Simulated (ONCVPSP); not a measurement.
**Pseudopotential generation for Os: ONCV, PBEsol**

Do these settings give a usable potential? It is generated, then checked for transferability, scattering, ghosts and hardness.

The numbers are computed with ONCVPSP 4.0.1.1 (patched build) (PBEsol, scalar-relativistic, spin-unpolarised reference atom).

## (1) Settings

Typed settings, in words:

```
element                 : osmium (Os, Z = 76)
type                    : optimised norm-conserving Vanderbilt (ONCV)
frozen core             : [Kr] 4d10 4f14
valence charge          : 16
reference configuration : 5s2 5p6 5d6 6s2
partial waves           : 5s+6s: rc 1.85 bohr, ncon 4, nbas 7, qcut 8 1/bohr, 2 projectors; 5p: rc 1.30 bohr, ncon 4, nbas 7, qcut 5.5 1/bohr, 2 projectors, debl 1.1 Ha; 5d: rc 2.45 bohr, ncon 4, nbas 8, qcut 5.4 1/bohr, 2 projectors, debl 2.4 Ha
local potential         : polynomial inside 1.20 bohr (lpopt 5, dvloc0 0 Ha)
core correction         : polynomial model core, fcfact 0.7
```

The nodes and maxima of the atom's own shells, from an earlier all-electron run, set the scale for the radii.

All-electron outer shells of the reference configuration (PBEsol, scalar-relativistic, ld1.x):

```json
{"shell": "5s", "level (eV)": "-91.60", "outermost node (bohr)": "0.51", "outermost maximum (bohr)": "0.91"}
{"shell": "4f", "level (eV)": "-52.02", "outermost node (bohr)": "–", "outermost maximum (bohr)": "0.40"}
{"shell": "5p", "level (eV)": "-50.86", "outermost node (bohr)": "0.55", "outermost maximum (bohr)": "1.03"}
{"shell": "5d", "level (eV)": "-6.29", "outermost node (bohr)": "0.60", "outermost maximum (bohr)": "1.36"}
{"shell": "6s", "level (eV)": "-6.19", "outermost node (bohr)": "1.20", "outermost maximum (bohr)": "2.48"}
{"shell": "6p", "level (eV)": "-1.23", "outermost node (bohr)": "1.44", "outermost maximum (bohr)": "3.51"}
```

## (2) Generation

Contents of Os.dat:

```
# ATOM AND REFERENCE CONFIGURATION
# atsym  z   nc   nv     iexc    psfile
  Os 76.00   10    4  -116133      upf
#
#   n    l    f
    1    0    2.00
    2    0    2.00
    2    1    6.00
    3    0    2.00
    3    1    6.00
    3    2   10.00
    4    0    2.00
    4    1    6.00
    4    2   10.00
    4    3   14.00
    5    0    2.00
    5    1    6.00
    5    2    6.00
    6    0    2.00
#
# PSEUDOPOTENTIAL AND OPTIMIZATION
# lmax
    2
#
#   l,   rc,      ep,       ncon, nbas, qcut
    0    1.85    0.00    4    7    8.00
    1    1.30    0.00    4    7    5.50
    2    2.45    0.00    4    8    5.40
#
# LOCAL POTENTIAL
# lloc, lpopt,  rc(5),   dvloc0
    4    5    1.20    0.00
#
# VANDERBILT-KLEINMAN-BYLANDER PROJECTORs
# l, nproj, debl
    0    2    0.60
    1    2    1.10
    2    2    2.40
#
# MODEL CORE CHARGE
# icmod, fcfact, rcfact
    1    0.70    0.00
#
# LOG DERIVATIVE ANALYSIS
# epsh1, epsh2, depsh
   -5.00    5.00    0.04
#
# OUTPUT GRID
# rlmax, drl
    6.00    0.01
#
# TEST CONFIGURATIONS
# ncnf
    4
# nvcnf
#   n    l    f
    4
    5    0    2.00
    5    1    6.00
    5    2    6.00
    6    0    1.00
#
    4
    5    0    2.00
    5    1    6.00
    5    2    6.00
    6    0    0.00
#
    4
    5    0    2.00
    5    1    6.00
    5    2    5.00
    6    0    0.00
#
    4
    5    0    2.00
    5    1    5.00
    5    2    6.00
    6    0    2.00
#
```

The run is started by

```bash
oncvpsp.x < Os.dat > Os.out
```

Output in Os.out (without the consistency checks and plot data):

```text
ONCVPSP  (Optimized Norm-Conservinng Vanderbilt PSeudopotential)
scalar-relativistic version 4.0.1.1, modified

#   n    l    f        energy (Ha)
    1    0    2.00    -2.7140882E+03
    2    0    2.00    -4.7269285E+02
    2    1    6.00    -4.1160494E+02
    3    0    2.00    -1.0999479E+02
    3    1    6.00    -9.2062085E+01
    3    2   10.00    -7.2032676E+01
    4    0    2.00    -2.3200449E+01
    4    1    6.00    -1.7319025E+01
    4    2   10.00    -1.0021511E+01
    4    3   14.00    -1.9117655E+00
    5    0    2.00    -3.3661930E+00
    5    1    6.00    -1.8691325E+00
    5    2    6.00    -2.3100170E-01
    6    0    2.00    -2.2739592E-01

Reference configufation results
  iterations    27
  all-electron total energy (Ha)   -1.72489087D+04

Begin loop to  construct optimized pseudo wave functions
and semi-local pseudopoentials for all angular momenta

Calculating optimized projector #   1

 for l=   0

    Fraction of norm inside rc  0.983637
    Optimizing pswf for qcut=   8.01 a_B^-1,  ecut=  32.07 Ha
    Residual kinetic energy error=  1.19D-07 Ha

    Energy error per electron        Cutoff
         Ha          eV             Ha
         0.01000     0.27211       13.55
         0.00100     0.02721       18.90
         0.00010     0.00272       22.91
         0.00001     0.00027       26.12

Calculating optimized projector #   2

 for l=   0

    Fraction of norm inside rc  0.117980
    Optimizing pswf for qcut=   8.01 a_B^-1,  ecut=  32.07 Ha
    Residual kinetic energy error=  1.93D-07 Ha

    Energy error per electron        Cutoff
         Ha          eV             Ha
         0.01000     0.27211       11.46
         0.00100     0.02721       18.58
         0.00010     0.00272       23.38
         0.00001     0.00027       27.04

WARNING wellstate: negative energy specified for n= 6 l=  1
WARNING scattering state with energy  0.25000000
WARNING will be used for the first projector

   Wellstate for l =  1  n =  6
     eigenvalue =   0.2500
     asymptotic potential =   0.7500
     half-point radius =  3.5571

Calculating optimized projector #   1

 for l=   1

    Fraction of norm inside rc  0.672642
    Optimizing pswf for qcut=   5.49 a_B^-1,  ecut=  15.08 Ha
    Residual kinetic energy error=  1.76D-02 Ha

    Energy error per electron        Cutoff
         Ha          eV             Ha
         0.01000     0.27211       21.77
         0.00100     0.02721       78.24
         0.00010     0.00272       92.32
         0.00001     0.00027      128.19

Calculating optimized projector #   2

 for l=   1

    Fraction of norm inside rc  0.067873
    Optimizing pswf for qcut=   5.49 a_B^-1,  ecut=  15.08 Ha
    Residual kinetic energy error=  4.27D-03 Ha

    Energy error per electron        Cutoff
         Ha          eV             Ha
         0.01000     0.27211        8.82
         0.00100     0.02721       24.35
         0.00010     0.00272       72.02
         0.00001     0.00027      115.92

   Wellstate for l =  2  n =  7
     eigenvalue =   2.1690
     asymptotic potential =   2.6690
     half-point radius =  3.8802

Calculating optimized projector #   1

 for l=   2

    Fraction of norm inside rc  0.819356
    Optimizing pswf for qcut=   5.40 a_B^-1,  ecut=  14.58 Ha
    Residual kinetic energy error=  4.71D-05 Ha

    Energy error per electron        Cutoff
         Ha          eV             Ha
         0.01000     0.27211        9.81
         0.00100     0.02721       12.05
         0.00010     0.00272       14.13
         0.00001     0.00027       32.70

Calculating optimized projector #   2

 for l=   2

    Fraction of norm inside rc  0.280900
    Optimizing pswf for qcut=   5.40 a_B^-1,  ecut=  14.58 Ha
    Residual kinetic energy error=  7.08D-04 Ha

    Energy error per electron        Cutoff
         Ha          eV             Ha
         0.01000     0.27211       11.69
         0.00100     0.02721       14.25
         0.00010     0.00272       28.71
         0.00001     0.00027       49.34

Construct Vanderbilt / Kleinmman-Bylander projectors

B matrix Hermiticity error, ll=   0
   1   2    4.7993E-04

  Orthonormal projector coefficients  1.2061E+01  2.0415E+00

B matrix Hermiticity error, ll=   1
   1   2    3.3737E-04

  Orthonormal projector coefficients  1.3787E+01  4.7802E+00

B matrix Hermiticity error, ll=   2
   1   2   -2.3812E-04

  Orthonormal projector coefficients  5.2438E+00 -1.0071E+00

Model core correction analysis
  based on d2Exc/dn_idn_j

d2excae - all-electron derivatives

   -2.844139D-02   -2.478496D-02   -1.181219D-02   -1.668407D-03
   -2.478584D-02   -2.455385D-02   -1.499256D-02   -2.371898D-03
   -1.183311D-02   -1.507031D-02   -1.584822D-02   -5.922003D-03
   -1.719130D-03   -2.589734D-03   -6.633268D-03   -5.927727D-03

d2excps - pseudofunction derivatives with no core correction

   -5.148767D-02   -3.516435D-02   -1.313358D-02   -3.601969D-03
   -3.516622D-02   -3.215513D-02   -1.674520D-02   -3.110440D-03
   -1.315477D-02   -1.682325D-02   -1.735268D-02   -6.175035D-03
   -3.653757D-03   -3.328900D-03   -6.888396D-03   -6.104626D-03

rms 2nd derivative error    7.180829E-03

Polynomial model core charge

d2excps - pseudofunction derivatives with core correction

   -2.380188D-02   -2.201773D-02   -1.041570D-02   -1.462526D-03
   -2.201847D-02   -2.419608D-02   -1.482456D-02   -2.181692D-03
   -1.043652D-02   -1.490224D-02   -1.674353D-02   -5.983500D-03
   -1.513214D-03   -2.399461D-03   -6.694766D-03   -5.911419D-03

rms 2nd derivative error    1.618113E-03

Pseudoatom total energy  -91.857152

Diagnostic tests using Vanderbilt-Kleinman-Bylander pseudopotentials
  1 or more projectors used as specified by nproj input data

   l    rcore       rmatch      e in        delta e   norm test  slope test

   0   1.8566069   1.9129775  -3.3661930   0.0000031   1.0002510   1.0002275
   0   1.8566069   1.9129775  -0.2273959   0.0000021   1.0000337   1.0000260

   1   1.3044850   1.3440920  -1.8691325  -0.0000229   1.0001872   1.0002196
   1   1.3044850   1.3440920   0.2500000   0.0000033   1.0004761   1.0004761

   2   2.4593767   2.5340487  -0.2310017  -0.0000012   1.0000647   1.0000689
   2   2.4593767   2.5340487   2.1689983   0.0000220   1.0001072   1.0001072

 Testing for bound ghosts
   n   l    E NL Schr. Eq   E Basis Diag.   E Cutoff

   1   0       -3.366190       -3.366189     55.58
   2   0       -0.227394       -0.206489     55.58

   2   1       -1.869155       -1.868885    130.67

   3   2       -0.231003       -0.230815     57.06

 Testing for highly-localized positive-energy ghosts
       l    <radius>/rc     E Basis Diag.   E Cutoff

       0        0.892466        4.841459     55.58  WARNING - GHOST(+)

Test configuration 0

   n   l     f        eae           eps        diff
   1   0  2.0000-2714.08824942
   2   0  2.0000 -472.69284873
   2   1  6.0000 -411.60494081
   3   0  2.0000 -109.99478727
   3   1  6.0000  -92.06208507
   3   2 10.0000  -72.03267607
   4   0  2.0000  -23.20044931
   4   1  6.0000  -17.31902489
   4   2 10.0000  -10.02151131
   4   3 14.0000   -1.91176550
   5   0  2.0000   -3.36619298   -3.36618985    3.13D-06
   5   1  6.0000   -1.86913249   -1.86915542   -2.29D-05
   5   2  6.0000   -0.23100170   -0.23100291   -1.21D-06
   6   0  2.0000   -0.22739592   -0.22739386    2.07D-06

    Total energies and differences
      AE_ref= -1.72489087D+04  AE_tst= -1.72489087D+04  dif=  0.00D+00
      PS_ref= -9.18571521D+01  PS_tst= -9.18571521D+01  dif= -3.84D-13
      PSP excitation error=  3.84D-13

Test configuration 1

   n   l     f        eae           eps        diff
   1   0  2.0000-2714.38579469
   2   0  2.0000 -472.98815390
   2   1  6.0000 -411.90030764
   3   0  2.0000 -110.29047731
   3   1  6.0000  -92.35777797
   3   2 10.0000  -72.32819008
   4   0  2.0000  -23.49634127
   4   1  6.0000  -17.61488609
   4   2 10.0000  -10.31726651
   4   3 14.0000   -2.20752233
   5   0  2.0000   -3.66254176   -3.66507387   -2.53D-03
   5   1  6.0000   -2.16648932   -2.16748295   -9.94D-04
   5   2  6.0000   -0.52123334   -0.52145790   -2.25D-04
   6   0  1.0000   -0.48468018   -0.48473409   -5.39D-05

    Total energies and differences
      AE_ref= -1.72489087D+04  AE_tst= -1.72485550D+04  dif=  3.54D-01
      PS_ref= -9.18571521D+01  PS_tst= -9.15033260D+01  dif=  3.54D-01
      PSP excitation error= -1.38D-04

Test configuration 2

   n   l     f        eae           eps        diff
   1   0  2.0000-2714.72317134
   2   0  2.0000 -473.32248145
   2   1  6.0000 -412.23472805
   3   0  2.0000 -110.62501229
   3   1  6.0000  -92.69231756
   3   2 10.0000  -72.66253363
   4   0  2.0000  -23.83101156
   4   1  6.0000  -17.94950705
   4   2 10.0000  -10.65173201
   4   3 14.0000   -2.54186363
   5   0  2.0000   -3.99678512   -4.00318833   -6.40D-03
   5   1  6.0000   -2.50101650   -2.50365596   -2.64D-03
   5   2  6.0000   -0.84361046   -0.84429376   -6.83D-04

    Total energies and differences
      AE_ref= -1.72489087D+04  AE_tst= -1.72479324D+04  dif=  9.76D-01
      PS_ref= -9.18571521D+01  PS_tst= -9.08803730D+01  dif=  9.77D-01
      PSP excitation error= -5.42D-04

Test configuration 3

   n   l     f        eae           eps        diff
   1   0  2.0000-2715.23058868
   2   0  2.0000 -473.83172286
   2   1  6.0000 -412.74397729
   3   0  2.0000 -111.13164275
   3   1  6.0000  -93.19895102
   3   2 10.0000  -73.16965769
   4   0  2.0000  -24.33659549
   4   1  6.0000  -18.45507724
   4   2 10.0000  -11.15731615
   4   3 14.0000   -3.04646277
   5   0  2.0000   -4.49373108   -4.49880406   -5.07D-03
   5   1  6.0000   -2.98813668   -2.99009575   -1.96D-03
   5   2  5.0000   -1.28683189   -1.28606437    7.68D-04

    Total energies and differences
      AE_ref= -1.72489087D+04  AE_tst= -1.72468712D+04  dif=  2.04D+00
      PS_ref= -9.18571521D+01  PS_tst= -8.98188037D+01  dif=  2.04D+00
      PSP excitation error= -8.29D-04

Test configuration 4

   n   l     f        eae           eps        diff
   1   0  2.0000-2714.63570333
   2   0  2.0000 -473.22076777
   2   1  6.0000 -412.13456769
   3   0  2.0000 -110.51479757
   3   1  6.0000  -92.58230461
   3   2 10.0000  -72.55265409
   4   0  2.0000  -23.71983423
   4   1  6.0000  -17.83849322
   4   2 10.0000  -10.54027815
   4   3 14.0000   -2.42612200
   5   0  2.0000   -3.85018143   -3.86930829   -1.91D-02
   5   1  5.0000   -2.33406138   -2.34354264   -9.48D-03
   5   2  6.0000   -0.63373691   -0.63274172    9.95D-04
   6   0  2.0000   -0.53262743   -0.53369974   -1.07D-03

    Total energies and differences
      AE_ref= -1.72489087D+04  AE_tst= -1.72468158D+04  dif=  2.09D+00
      PS_ref= -9.18571521D+01  PS_tst= -8.97573638D+01  dif=  2.10D+00
      PSP excitation error= -6.91D-03
```

It took 6.2 s on 1 thread of Neoverse-N1, shared host.

The projector energies used in the p channel were -1.869, 0.250 Ha; the program set a typed value aside.

Partial waves on a coarse radial grid (AE all-electron, PS pseudo):

```tsv
r (bohr)	5p AE	5p PS	5s AE	5s PS
0.123	0.3550	0.0293	0.3920	0.1876
0.245	-0.1619	0.1214	-0.2321	0.3764
0.368	-0.5705	0.2735	-0.6345	0.5666
0.490	-0.2508	0.4511	-0.1110	0.7448
0.613	0.2831	0.6240	0.5573	0.8971
0.735	0.7142	0.7849	0.9948	1.0031
0.858	0.9724	0.9351	1.1766	1.0513
0.980	1.0743	1.0396	1.1731	1.0372
1.103	1.0683	1.0592	1.0655	0.9677
1.225	0.9973	0.9968	0.9144	0.8594
1.348	0.8927	0.8925	0.7540	0.7296
1.470	0.7774	0.7773	0.6063	0.5980
1.593	0.6627	0.6625	0.4773	0.4754
1.715	0.5572	0.5571	0.3710	0.3708
1.838	0.4627	0.4626	0.2847	0.2847
1.960	0.3816	0.3815	0.2171	0.2171
2.083	0.3121	0.3120	0.1641	0.1641
2.205	0.2544	0.2543	0.1237	0.1237
2.328	0.2061	0.2061	0.0926	0.0926
2.450	0.1667	0.1667	0.0693	0.0692
2.573	0.1342	0.1342	0.0515	0.0515
2.695	0.1080	0.1080	0.0383	0.0383
2.818	0.0866	0.0866	0.0284	0.0284
2.940	0.0694	0.0694	0.0210	0.0210
3.063	0.0555	0.0555	0.0155	0.0155
3.185	0.0444	0.0444	0.0115	0.0115
```

Densities times 4π (e/bohr³); a dash where the program caps the true core:

```tsv
r (bohr)	pseudo valence	true core	model core
0.123	5.39	–	207.6
0.368	8.658	–	169.5
0.613	11.77	113.6	77.08
0.858	12.24	15.66	15.63
1.103	9.585	2.612	2.612
1.348	5.485	0.5332	0.5332
1.593	2.884	0.1239	0.1239
1.838	1.523	0.03117	0.03117
2.083	0.8557	0.008303	0.008303
2.328	0.5236	0.00231	0.00231
2.573	0.3375	0.0006655	0.0006655
2.818	0.2228	0.0001972	0.0001972
3.063	0.1488	5.987e-05	5.987e-05
```

## (3) The configuration tests of the same run

Energies count from the reference configuration 5s2 5p6 5d6 6s2; the error is all-electron less pseudo.

| valence configuration | charge | ΔE all-electron (eV) | error AE − PS (meV) |
| --- | --- | --- | --- |
| 5s2 5p6 5d6 6s1 | +1 | 9.624 | -3.8 |
| 5s2 5p6 5d6 6s0 | +2 | 26.565 | -15 |
| 5s2 5p6 5d5 6s0 | +3 | 55.444 | -23 |
| 5s2 5p5 5d6 6s2 | +1 | 56.950 | -188 |

## (4) Logarithmic derivatives

Taken from the files of the generation run. The phase is arctan(r·R′/R) of the radial function R, unwrapped, with energies in Ha. A pole is an energy at which the radial function vanishes at the test radius. The pseudo phase is shifted by a multiple of π to meet the all-electron one at the reference energy. Levels narrower than the energy grid can be missing from the poles. The last column is the largest difference on the grid between −0.5 and +0.5 Ha.

```tsv
channel	radius (bohr)	reference (Ha)	poles AE	poles PS	window around the reference with phases within 0.05 rad (Ha)	largest difference near zero (rad)
s	1.88	-0.23	-3.21, 4.15	-3.21, 3.91	below 4.6	0.000
p	1.32	-1.87	0.96	0.96	the whole range	0.000
d	2.49	-0.23	0.06, 3.67	0.07, 3.70	the whole range	0.001
```

Phases (rad) along the scan:

```tsv
E (Ha)	d AE	d PS	s AE	s PS
-4.96	1.423	1.423	1.300	1.300
-4.48	1.414	1.414	1.250	1.250
-4.00	1.403	1.403	1.117	1.117
-3.52	1.390	1.390	-0.713	-0.713
-3.04	1.372	1.372	-1.664	-1.664
-2.56	1.349	1.349	-1.784	-1.784
-2.08	1.315	1.316	-1.862	-1.862
-1.60	1.261	1.261	-1.948	-1.948
-1.12	1.146	1.147	-2.072	-2.072
-0.64	0.661	0.662	-2.293	-2.293
-0.16	-1.336	-1.336	-2.758	-2.758
0.32	-1.719	-1.718	-3.533	-3.533
0.80	-1.999	-1.996	-4.080	-4.081
1.28	-2.894	-2.886	-4.335	-4.337
1.76	-4.168	-4.168	-4.469	-4.471
2.24	-4.477	-4.477	-4.551	-4.553
2.72	-4.595	-4.595	-4.607	-4.611
3.20	-4.663	-4.662	-4.649	-4.655
3.68	-4.714	-4.711	-4.683	-4.694
4.16	-4.760	-4.754	-4.713	-4.735
4.64	-4.815	-4.801	-4.741	-4.803
```

## (5) Convergence and ghost test

From the same output: the cutoffs (Ha) at which the residual kinetic energy of the hardest occupied pseudo-wave falls to 1 and 0.1 mHa per electron are 78 Ha and 92 Ha.

The program's own ghost test: no bound ghost flagged; GHOST(+) flagged for s at 131.7 eV.

Cutoff (Ha) at which the first wave of each channel reaches a given error (Ha per electron):

```tsv
error	s	p	d
1.0e-02	13.5	21.8	9.8
3.2e-03	16.5	65.5	11.0
1.0e-03	18.9	78.2	12.0
3.2e-04	21.1	85.4	13.1
1.0e-04	22.9	92.3	14.1
3.2e-05	24.7	113.1	16.2
1.0e-05	26.1	128.2	32.7
```

## (6) Outcome

```
                                                quantity                          value
  cutoffs for 1 and 0.1 mHa per electron, occupied waves                78 Ha and 92 Ha
                                            bound ghosts                     none found
                                          GHOST(+) flags                    s at 132 eV
                            largest test error (AE − PS)  -188 meV, for 5s2 5p5 5d6 6s2
largest phase difference near zero energy, channels read                      0.001 rad
 rms error of d²Exc/dn², without and with the model core              7.18 and 1.62 mHa
                 projector energies reset by the program            p: -1.869, 0.250 Ha
```

In words: By total energies transferability is poor: the largest error is 188 meV on 57.0 eV, for 5s2 5p5 5d6 6s2. That test lies far up in energy; among those under 40 eV, nearer to bonding, the largest error is 15 meV. It counts as very hard, with 78 Ha needed at the looser tolerance. At the looser tolerance the 5p wave is the slowest; 5s needs 19 Ha. It is free of bound ghosts as far as tested. Near zero energy the phases of the channels with partial waves agree within 0.001 rad. The program also flags highly localised states, GHOST(+) (s). 
